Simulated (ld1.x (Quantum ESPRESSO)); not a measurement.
**A TM potential for erbium, from input to tests**

Do these settings give a usable potential? It is generated, then checked for transferability, scattering, ghosts and hardness.

The numbers are computed with ld1.x (Quantum ESPRESSO) 7.5 (PBE, scalar-relativistic, spin-unpolarised reference atom).

## (1) Starting point

The settings as typed:

| Property | Result |
| --- | --- |
| element | erbium (Er, Z = 68) |
| type | norm-conserving Troullier–Martins (Kleinman–Bylander form) |
| frozen core | [Xe] |
| valence charge | 14 |
| reference configuration | 4f12 5d0 6s2 6p0 |
| partial waves | 6s (bound): rc 3.20 bohr; 6p (bound, empty): rc 3.05 bohr; 5d (bound, empty): rc 2.50 bohr; 4f (bound): rc 1.15 bohr |
| local potential | all-electron potential smoothed inside 2.30 bohr (lloc = -1) |
| core correction | not asked for |

The outer shells as boxes (Hund's rule for the drawing; the calculation is spin-unpolarised):

```
[Xe] core
4f [↑↓][↑↓][↑↓][↑↓][↑↓][↑ ][↑ ]
5d [  ][  ][  ][  ][  ]
6s [↑↓]
6p [  ][  ][  ]
```

An earlier all-electron run gives the scale for the radii.

All-electron outer shells of the reference configuration (PBE, scalar-relativistic, ld1.x):

```tsv
shell	level (eV)	outermost node (bohr)	outermost maximum (bohr)
5s	-51.86	0.60	1.11
5p	-26.38	0.65	1.28
6s	-3.83	1.52	3.38
4f	-3.13	–	0.51
6p	-1.13	1.87	4.74
5d	-0.91	0.73	2.10
```

## (2) Generation

Er.in

```
 &input
   title='Er', zed=68., rel=1, dft='PBE', iswitch=3,
   config='[Xe] 4f12 5d0 6s2 6p0',
   nld=4, rlderiv=3.50, eminld=-2.0, emaxld=5.0, deld=0.02
 /
 &inputp
   pseudotype=2, tm=.true., lloc=-1, rcloc=2.30,
   nlcc=.false.,
   file_pseudopw='Er.UPF', file_wfcaegen='ae.wfc', file_wfcncgen='nc.wfc', file_beta='beta', file_chi='chi'
 /
4
6S  1  0   2.00   0.00  3.20  3.20  0.0
6P  2  1   0.00   0.00  3.05  3.05  0.0
5D  3  2   0.00   0.00  2.50  2.50  0.0
4F  4  3  12.00   0.00  1.15  1.15  0.0
 &test
   configts(1)='4f12 5d0 6s2 6p0'
 /
```

The run is started by

```sh
ld1.x < Er.in > Er.out
```

The output, Er.out (without the banner and most projector matrices):

```text
     Program LD1 v.7.5
     --------------------------- All-electron run ----------------------------

     Er
     scalar relativistic calculation

     atomic number is 68.00
     dft =PBE   lsd =0 sic =0 latt =0  beta=0.20 tr2=1.0E-14
     Exchange-correlation= PBE
                           (   1   4   3   4   0   0   0)
     mesh =1267 r(mesh) = 100.03222 a.u. xmin = -7.00 dx = 0.01250
     1 Ry =  13.60569312 eV, c = 137.03599908

     n l     nl                  e(Ry)          e(Ha)          e(eV)
     1 0     1S 1( 2.00)     -4217.1390     -2108.5695    -57377.0984
     2 0     2S 1( 2.00)      -708.4555      -354.2277     -9639.0275
     2 1     2P 1( 6.00)      -626.5417      -313.2708     -8524.5339
     3 0     3S 1( 2.00)      -158.7371       -79.3686     -2159.7284
     3 1     3P 1( 6.00)      -133.8243       -66.9122     -1820.7729
     4 0     4S 1( 2.00)       -31.3107       -15.6554      -426.0042
     4 1     4P 1( 6.00)       -23.1195       -11.5597      -314.5563
     3 2     3D 1(10.00)      -102.6649       -51.3324     -1396.8267
     5 0     5S 1( 2.00)        -3.8116        -1.9058       -51.8596
     5 1     5P 1( 6.00)        -1.9391        -0.9695       -26.3823
     4 2     4D 1(10.00)       -12.1529        -6.0764      -165.3484
     4 3     4F 1(12.00)        -0.2304        -0.1152        -3.1351
     5 2     5D 1( 0.00)        -0.0672        -0.0336        -0.9139
     6 0     6S 1( 2.00)        -0.2816        -0.1408        -3.8307
     6 1     6P 1( 0.00)        -0.0833        -0.0416        -1.1331

     final scf error:  7.5E-15 reached in  36 iterations

     Etot =  -26172.745710 Ry,  -13086.372855 Ha, -356098.346315 eV

     Ekin =   28379.594836 Ry,   14189.797418 Ha,  386124.058287 eV
     Encl =  -64237.700355 Ry,  -32118.850178 Ha, -873998.437961 eV
     Eh   =   10240.621545 Ry,    5120.310772 Ha,  139330.754124 eV
     Exc  =    -555.261735 Ry,    -277.630867 Ha,   -7554.720765 eV

     normalization and overlap integrals

     s(1S/1S) =  1.000000  <r> =   0.0204  <r2> =    0.0006  r(max) =   0.0128
     s(2S/2S) =  1.000000  <r> =   0.0865  <r2> =    0.0088  r(max) =   0.0728
     s(2P/2P) =  1.000000  <r> =   0.0767  <r2> =    0.0072  r(max) =   0.0596
     s(3S/3S) =  1.000000  <r> =   0.2253  <r2> =    0.0580  r(max) =   0.2081
     s(3P/3P) =  1.000000  <r> =   0.2245  <r2> =    0.0584  r(max) =   0.2030
     s(4S/4S) =  1.000000  <r> =   0.5081  <r2> =    0.2915  r(max) =   0.4750
     s(4P/4P) =  1.000000  <r> =   0.5390  <r2> =    0.3307  r(max) =   0.4931
     s(3D/3D) =  1.000000  <r> =   0.2038  <r2> =    0.0487  r(max) =   0.1662
     s(5S/5S) =  1.000000  <r> =   1.2532  <r2> =    1.7706  r(max) =   1.1113
     s(5P/5P) =  1.000000  <r> =   1.4970  <r2> =    2.5602  r(max) =   1.2751
     s(4D/4D) =  1.000000  <r> =   0.5837  <r2> =    0.3958  r(max) =   0.5120
     s(4F/4F) =  1.000000  <r> =   0.8327  <r2> =    0.9773  r(max) =   0.5120
     s(5D/5D) =  1.000000  <r> =   3.6848  <r2> =   17.9426  r(max) =   2.1022
     s(6S/6S) =  1.000000  <r> =   4.0183  <r2> =   18.4506  r(max) =   3.3804
     s(6P/6P) =  1.000000  <r> =   5.8984  <r2> =   40.3831  r(max) =   4.7374

     ------------------------ End of All-electron run ------------------------

     --------------------- Generating NC pseudopotential ---------------------

      Generating local potential from pseudized AE potential:
      Matching radius rcloc =   2.3000

      Local pseudo, rcloc= 2.294 Estimated cut-off energy=     4.75 Ry

      Wfc   6S  rcut= 3.176  Using Troullier-Martins method

      Wfc   6P  rcut= 3.021  Using Troullier-Martins method

      Wfc   5D  rcut= 2.473  Using Troullier-Martins method

      Wfc   4F  rcut= 1.139  Using Troullier-Martins method

     ------------------- End of pseudopotential generation -------------------

     [... the all-electron block is printed once more ...]


     Computing logarithmic derivative in   3.48777
     Computing logarithmic derivative in   3.48777
     Computing the partial wave expansion
     R is outside the sphere for l=    0 j= 0.00
     R is outside the sphere for l=    1 j= 0.00
     R is outside the sphere for l=    2 j= 0.00
     R is outside the sphere for l=    3 j= 0.00

     ---------------------- Testing the pseudopotential ----------------------

     Er
     scalar relativistic calculation

     atomic number is 68.00   valence charge is 14.00
     dft =PBE   lsd =0 sic =0 latt =0  beta=0.20 tr2=1.0E-14
     mesh =1267 r(mesh) = 100.03222 xmin = -7.00 dx = 0.01250

     n l     nl             e AE (Ry)        e PS (Ry)    De AE-PS (Ry)
     4 3     4F   1(12.00)       -0.23043       -0.23041       -0.00002
     3 2     5D   1( 0.00)       -0.06717       -0.06717       -0.00000
     1 0     6S   1( 2.00)       -0.28155       -0.28155        0.00000
     2 1     6P   1( 0.00)       -0.08328       -0.08328       -0.00000

     eps = 7.3E-15  iter = 20

     Etot =  -26172.745710 Ry,  -13086.372855 Ha, -356098.346315 eV
     Etotps =  -168.575472 Ry,     -84.287736 Ha,   -2293.586138 eV

     Ekin =     423.664448 Ry,     211.832224 Ha,    5764.248469 eV
     Encl =    -392.253127 Ry,    -196.126563 Ha,   -5336.875672 eV
     Ehrt =     172.455545 Ry,      86.227772 Ha,    2346.377219 eV
     Ecxc =     -24.374290 Ry,     -12.187145 Ha,    -331.629108 eV
     Epseu=    -348.068048 Ry,    -174.034024 Ha,   -4735.707047 eV

     ---------------------- End of pseudopotential test ----------------------
```

Wall time 2.6 s (1 thread of Neoverse-V1, shared host). (Generation and the later configuration tests together.)

Partial waves on a coarse radial grid (AE all-electron, PS pseudo):

```tsv
r (bohr)	4f AE	4f PS	6s AE	6s PS
0.160	0.3134	0.0576	-0.1018	0.0094
0.320	0.9015	0.5489	0.1030	0.0195
0.480	1.1140	1.1662	0.1139	0.0307
0.640	1.0639	1.2265	-0.0584	0.0437
0.800	0.9275	0.9855	-0.1980	0.0593
0.960	0.7828	0.7872	-0.2472	0.0784
1.120	0.6540	0.6540	-0.2205	0.1017
1.280	0.5457	0.5457	-0.1467	0.1300
1.440	0.4564	0.4564	-0.0500	0.1638
1.600	0.3833	0.3833	0.0528	0.2034
1.760	0.3235	0.3235	0.1516	0.2480
1.920	0.2745	0.2745	0.2408	0.2964
2.080	0.2343	0.2343	0.3181	0.3463
2.240	0.2010	0.2010	0.3828	0.3949
2.400	0.1734	0.1734	0.4352	0.4394
2.560	0.1504	0.1504	0.4766	0.4776
2.720	0.1312	0.1312	0.5079	0.5080
2.880	0.1149	0.1149	0.5306	0.5306
3.040	0.1012	0.1012	0.5457	0.5457
3.200	0.0894	0.0894	0.5543	0.5543
3.360	0.0794	0.0794	0.5573	0.5573
3.520	0.0707	0.0707	0.5554	0.5554
3.680	0.0631	0.0631	0.5494	0.5494
3.840	0.0565	0.0565	0.5398	0.5398
4.000	0.0507	0.0507	0.5272	0.5272
4.160	0.0456	0.0456	0.5123	0.5123
```

## (3) Transferability test

Er.test.in

```
 &input
   title='Er', zed=68., rel=1, dft='PBE', iswitch=2,
   config='[Xe] 4f12 5d0 6s2 6p0'
 /
 &test
   file_pseudo='Er.UPF', nconf=8,
   configts(1)='4f12 5d0 6s2 6p0',
   configts(2)='4f12 5d0 6s1 6p0',
   configts(3)='4f12 5d0 6s0 6p0',
   configts(4)='4f11 5d0 6s0 6p0',
   configts(5)='4f10 5d0 6s0 6p0',
   configts(6)='4f12 5d0 6s0 6p1',
   configts(7)='4f12 5d1 6s1 6p0',
   configts(8)='4f12 5d0 6s1 6p1'
 /
```

The run is started by

```sh
ld1.x < Er.test.in > Er.test.out
```

Er.test.out, the pseudopotential blocks, each with the warnings that came before it:

```text
     ---------------------- Testing the pseudopotential ----------------------

     Er
     scalar relativistic calculation

     atomic number is 68.00   valence charge is 14.00
     dft =PBE   lsd =0 sic =0 latt =0  beta=0.20 tr2=1.0E-14
     mesh =1267 r(mesh) = 100.03222 xmin = -7.00 dx = 0.01250

     n l     nl             e AE (Ry)        e PS (Ry)    De AE-PS (Ry)
     4 3     4F   1(12.00)       -0.23043       -0.23041       -0.00002
     3 2     5D   1( 0.00)       -0.06717       -0.06717       -0.00000
     1 0     6S   1( 2.00)       -0.28155       -0.28155        0.00000
     2 1     6P   1( 0.00)       -0.08328       -0.08328       -0.00000

     eps = 4.3E-15  iter = 22

     Etot =  -26172.745710 Ry,  -13086.372855 Ha, -356098.346315 eV
     Etotps =  -168.575472 Ry,     -84.287736 Ha,   -2293.586135 eV

     Ekin =     423.664449 Ry,     211.832224 Ha,    5764.248475 eV
     Encl =    -392.253127 Ry,    -196.126563 Ha,   -5336.875671 eV
     Ehrt =     172.455545 Ry,      86.227772 Ha,    2346.377219 eV
     Ecxc =     -24.374290 Ry,     -12.187145 Ha,    -331.629108 eV
     Epseu=    -348.068048 Ry,    -174.034024 Ha,   -4735.707050 eV

     ---------------------- End of pseudopotential test ----------------------

     Warning: n=2, l=1 expected 0 nodes, found 1
     ---------------------- Testing the pseudopotential ----------------------

     Er
     [...]
     n l     nl             e AE (Ry)        e PS (Ry)    De AE-PS (Ry)
     4 3     4F   1(12.00)       -0.71428       -0.71183       -0.00244
     3 2     5D   1( 0.00)       -0.48993       -0.48706       -0.00287
     1 0     6S   1( 1.00)       -0.66574       -0.66067       -0.00507  !
     2 1     6P   1( 0.00)       -0.40271       -0.45823        0.05552  !

     eps = 9.4E-15  iter = 36

     Etot =  -26172.276656 Ry,  -13086.138328 Ha, -356091.964506 eV
     Etotps =  -168.107548 Ry,     -84.053774 Ha,   -2287.219715 eV
     dEtot_ae =       0.469054 Ry
     dEtot_ps =       0.467923 Ry,   Delta E=       0.001131 Ry

     [...]
     ---------------------- End of pseudopotential test ----------------------

     Warning: n=1, l=0 expected 0 nodes, found 1
     ---------------------- Testing the pseudopotential ----------------------

     Er
     [...]
     n l     nl             e AE (Ry)        e PS (Ry)    De AE-PS (Ry)
     4 3     4F   1(12.00)       -1.28158       -1.26751       -0.01407  !
     3 2     5D   1( 0.00)       -0.99065       -0.96790       -0.02274  !
     1 0     6S   1( 0.00)       -1.09388       -1.07701       -0.01687  !
     2 1     6P   1( 0.00)       -0.75666       -0.75666        0.00000

     eps = 6.6E-16  iter =  8

     Etot =  -26171.398004 Ry,  -13085.699002 Ha, -356080.009848 eV
     Etotps =  -167.248252 Ry,     -83.624126 Ha,   -2275.528391 eV
     dEtot_ae =       1.347706 Ry
     dEtot_ps =       1.327220 Ry,   Delta E=       0.020486 Ry

     [...]
     ---------------------- End of pseudopotential test ----------------------

     Warning: n=4, l=3 expected 0 nodes, found 1
     ---------------------- Testing the pseudopotential ----------------------

     Er
     [...]
     n l     nl             e AE (Ry)        e PS (Ry)    De AE-PS (Ry)
     4 3     4F   1(11.00)       -2.60479       -2.80510        0.20031  !
     3 2     5D   1( 0.00)       -1.83607       -1.85359        0.01752  !
     1 0     6S   1( 0.00)       -1.74015       -2.25698        0.51683  !
     2 1     6P   1( 0.00)       -1.30360       -1.30360        0.00000

     eps = 2.8E-17  iter =  9

     Etot =  -26169.471292 Ry,  -13084.735646 Ha, -356053.795591 eV
     Etotps =  -165.241835 Ry,     -82.620918 Ha,   -2248.229703 eV
     dEtot_ae =       3.274418 Ry
     dEtot_ps =       3.333636 Ry,   Delta E=      -0.059218 Ry

     [...]
     ---------------------- End of pseudopotential test ----------------------

     ---------------------- Testing the pseudopotential ----------------------

     Er
     [...]
     n l     nl             e AE (Ry)        e PS (Ry)    De AE-PS (Ry)
     4 3     4F   1(10.00)       -4.13062       -4.63715        0.50654  !
     3 2     5D   1( 0.00)       -2.80552       -2.89875        0.09323  !
     1 0     6S   1( 0.00)       -2.46797       -2.46797        0.00000
     2 1     6P   1( 0.00)       -1.93999       -1.93999        0.00000

     eps = 7.0E-18  iter = 12

     Etot =  -26166.115504 Ry,  -13083.057752 Ha, -356008.137769 eV
     Etotps =  -161.540701 Ry,     -80.770350 Ha,   -2197.873201 eV
     dEtot_ae =       6.630206 Ry
     dEtot_ps =       7.034771 Ry,   Delta E=      -0.404565 Ry

     [...]
     ---------------------- End of pseudopotential test ----------------------

     ---------------------- Testing the pseudopotential ----------------------

     Er
     [...]
     n l     nl             e AE (Ry)        e PS (Ry)    De AE-PS (Ry)
     4 3     4F   1(12.00)       -0.81858       -0.63448       -0.18410  !
     3 2     5D   1( 0.00)       -0.56882       -0.47290       -0.09591  !
     1 0     6S   1( 0.00)       -0.72599       -0.65667       -0.06932  !
     2 1     6P   1( 1.00)       -0.45785       -0.42326       -0.03459  !

     eps = 1.3E-15  iter = 26

     Etot =  -26172.010921 Ry,  -13086.005461 Ha, -356088.349009 eV
     Etotps =  -167.875281 Ry,     -83.937641 Ha,   -2284.059563 eV
     dEtot_ae =       0.734788 Ry
     dEtot_ps =       0.700190 Ry,   Delta E=       0.034598 Ry

     [...]
     ---------------------- End of pseudopotential test ----------------------

     ---------------------- Testing the pseudopotential ----------------------

     Er
     [...]
     n l     nl             e AE (Ry)        e PS (Ry)    De AE-PS (Ry)
     4 3     4F   1(12.00)       -0.19619       -0.18669       -0.00951  !
     3 2     5D   1( 1.00)       -0.05848       -0.05873        0.00025
     1 0     6S   1( 1.00)       -0.27661       -0.27546       -0.00115
     2 1     6P   1( 0.00)       -0.08826       -0.08826        0.00000

     eps = 6.7E-15  iter = 28

     Etot =  -26172.529179 Ry,  -13086.264589 Ha, -356095.400256 eV
     Etotps =  -168.359450 Ry,     -84.179725 Ha,   -2290.647012 eV
     dEtot_ae =       0.216531 Ry
     dEtot_ps =       0.216022 Ry,   Delta E=       0.000510 Ry

     [...]
     ---------------------- End of pseudopotential test ----------------------

     ---------------------- Testing the pseudopotential ----------------------

     Er
     [...]
     n l     nl             e AE (Ry)        e PS (Ry)    De AE-PS (Ry)
     4 3     4F   1(12.00)       -0.34123       -0.31994       -0.02129  !
     3 2     5D   1( 0.00)       -0.14494       -0.13430       -0.01064  !
     1 0     6S   1( 1.00)       -0.34408       -0.33586       -0.00822  !
     2 1     6P   1( 1.00)       -0.13165       -0.12973       -0.00192

     eps = 9.9E-15  iter = 45

     Etot =  -26172.540366 Ry,  -13086.270183 Ha, -356095.552465 eV
     Etotps =  -168.372332 Ry,     -84.186166 Ha,   -2290.822276 eV
     dEtot_ae =       0.205344 Ry
     dEtot_ps =       0.203140 Ry,   Delta E=       0.002204 Ry

     [...]
     ---------------------- End of pseudopotential test ----------------------
```

Excitation and ionisation energies from 4f12 5d0 6s2 6p0, with the error of the potential. A star marks tests that logged a warning.

```csv
valence configuration,charge,ΔE all-electron (eV),error AE − PS (meV)
4f12 5d0 6s1 6p0 *,+1,6.382,+15
4f12 5d0 6s0 6p0 *,+2,18.336,+279
4f11 5d0 6s0 6p0 *,+3,44.551,-806
4f10 5d0 6s0 6p0,+4,90.209,-5504
4f12 5d0 6s0 6p1,+1,9.997,+471
4f12 5d1 6s1 6p0,0,2.946,+6.9
4f12 5d0 6s1 6p1,0,2.794,+30
```

## (4) Logarithmic derivatives

Taken from the files of the generation run. The phase is arctan(r·u′/u) with u = r·R, unwrapped, with energies in Ry. A pole is an energy at which the radial function vanishes at the test radius. The pseudo phase is shifted by a multiple of π to meet the all-electron one at the reference energy. Levels narrower than the energy grid can be missing from the poles. The last column is the largest difference on the grid between −1 and +1 Ry.

| channel | radius (bohr) | reference (Ry) | poles AE | poles PS | window around the reference with phases within 0.05 rad (Ry) | largest difference near zero (rad) |
| --- | --- | --- | --- | --- | --- | --- |
| s | 3.49 | -0.28 | 0.98 | -1.87, 0.93, 4.35 | -1.8 to 1.8 | 0.008 |
| p | 3.49 | -0.08 | -1.91, 1.96 | 0.03, 2.48 | -1.6 to 0.0 | 2.975 |
| d | 3.49 | -0.07 | 0.36, 3.80 | 0.36, 3.80 | the whole range | 0.000 |
| f | 3.49 | -0.23 | -0.23, 2.54 | -0.23, 2.73 | below 0.9 | 0.039 |

Phases (rad) along the scan:

```tsv
E (Ry)	p AE	p PS	s AE	s PS
-2.00	1.012	-1.791	1.329	4.454
-1.52	-1.789	-1.827	1.273	1.277
-1.04	-1.858	-1.883	1.157	1.158
-0.56	-1.970	-1.990	0.764	0.764
-0.08	-2.277	-2.277	-0.845	-0.846
0.40	-3.563	-6.346	-1.400	-1.404
0.88	-4.396	-7.370	-1.551	-1.559
1.36	-4.601	-7.652	-1.635	-1.653
1.84	-4.695	-7.767	-1.711	-1.760
2.32	-4.758	-7.836	-1.817	-2.024
2.80	-4.819	-7.889	-2.070	-3.788
3.28	-4.898	-7.945	-3.273	-4.493
3.76	-5.056	-8.029	-4.300	-4.632
4.24	-5.694	-8.264	-4.516	-4.700
4.72	-7.263	-10.081	-4.602	-4.752
```

## (5) Cutoff and ghost test in a Bessel basis

This step uses the generator's waves and projectors in a separate script. Basis: spherical Bessel functions vanishing at 20 bohr, q² up to the cutoff; potential fixed at the reference.

All-electron valence levels (Ry): 6s -0.2816, 6p -0.0833, 5d -0.0672, 4f -0.2304. The lowest levels of each channel (Ry) by cutoff; the last column sums, over occupied levels, occupation times the distance from the level at 400 Ry. A positive value at high cutoff is not a bound level.

```tsv
cutoff (Ry)	s #1	s #2	p #1	d #1	f #1	Σ f·Δε (mRy)
8	-1.4747	-0.2807	-0.0820	-0.0299	0.0963	3918.7
15	-1.8443	-0.2815	-0.0832	-0.0620	0.0963	3916.9
25	-1.8692	-0.2816	-0.0832	-0.0671	0.0963	3916.8
40	-1.8700	-0.2816	-0.0832	-0.0672	0.0963	3916.8
55	-1.8700	-0.2816	-0.0832	-0.0672	0.0963	3916.8
90	-1.8700	-0.2816	-0.0832	-0.0672	0.0963	3916.8
120	-1.8700	-0.2816	-0.0832	-0.0672	0.0963	3916.7
180	-1.8700	-0.2816	-0.0832	-0.0672	0.0593	3472.6
260	-1.8700	-0.2816	-0.0832	-0.0672	-0.2253	57.2
300	-1.8700	-0.2816	-0.0832	-0.0672	-0.2296	5.3
400	-1.8700	-0.2816	-0.0832	-0.0672	-0.2301	0.0
```

The sum stays within 10 mRy from 300 Ry and within 1 mRy only somewhere over 300 Ry. The sum leaves out empty levels, which can need more. Ghost test: ghost state, bound below the all-electron valence or empty levels of the same l: s at -25.4 eV.

## (6) Results

| quantity | value |
| --- | --- |
| cutoffs for 10 and 1 mRy, occupied levels | 300 Ry and over 300 Ry |
| bound ghosts | s at -25.44 eV |
| largest test error (AE − PS) | -5504 meV, for 4f10 5d0 6s0 6p0 |
| largest phase difference near zero energy, channels read | 2.975 rad |

In words: A bound ghost (s) makes it unfit for use: electrons can fall into a state that the atom doesn't have. By total energies transferability is poor: the largest error is 5504 meV on 90.2 eV, for 4f10 5d0 6s0 6p0. That test lies far up in energy; among those under 40 eV, nearer to bonding, the largest error is 471 meV. By its cutoff, 300 Ry for the looser tolerance, it is very hard. The tighter tolerance needs over 300 Ry, and converged work needs a cutoff nearer that. The slowest occupied level is 4f: taken alone it needs 300 Ry to come within 1 mRy, against 8 Ry for 6s. Of the channels read, p scatters worst near zero energy, by up to 2.97 rad. A step near π is an extra or missing state, not a misfit of shape. The pseudo curves have poles with no partner nearby in the atom's: s at -1.87 Ry, p at 0.03 Ry. At positive energy that is a spurious or a displaced resonance.
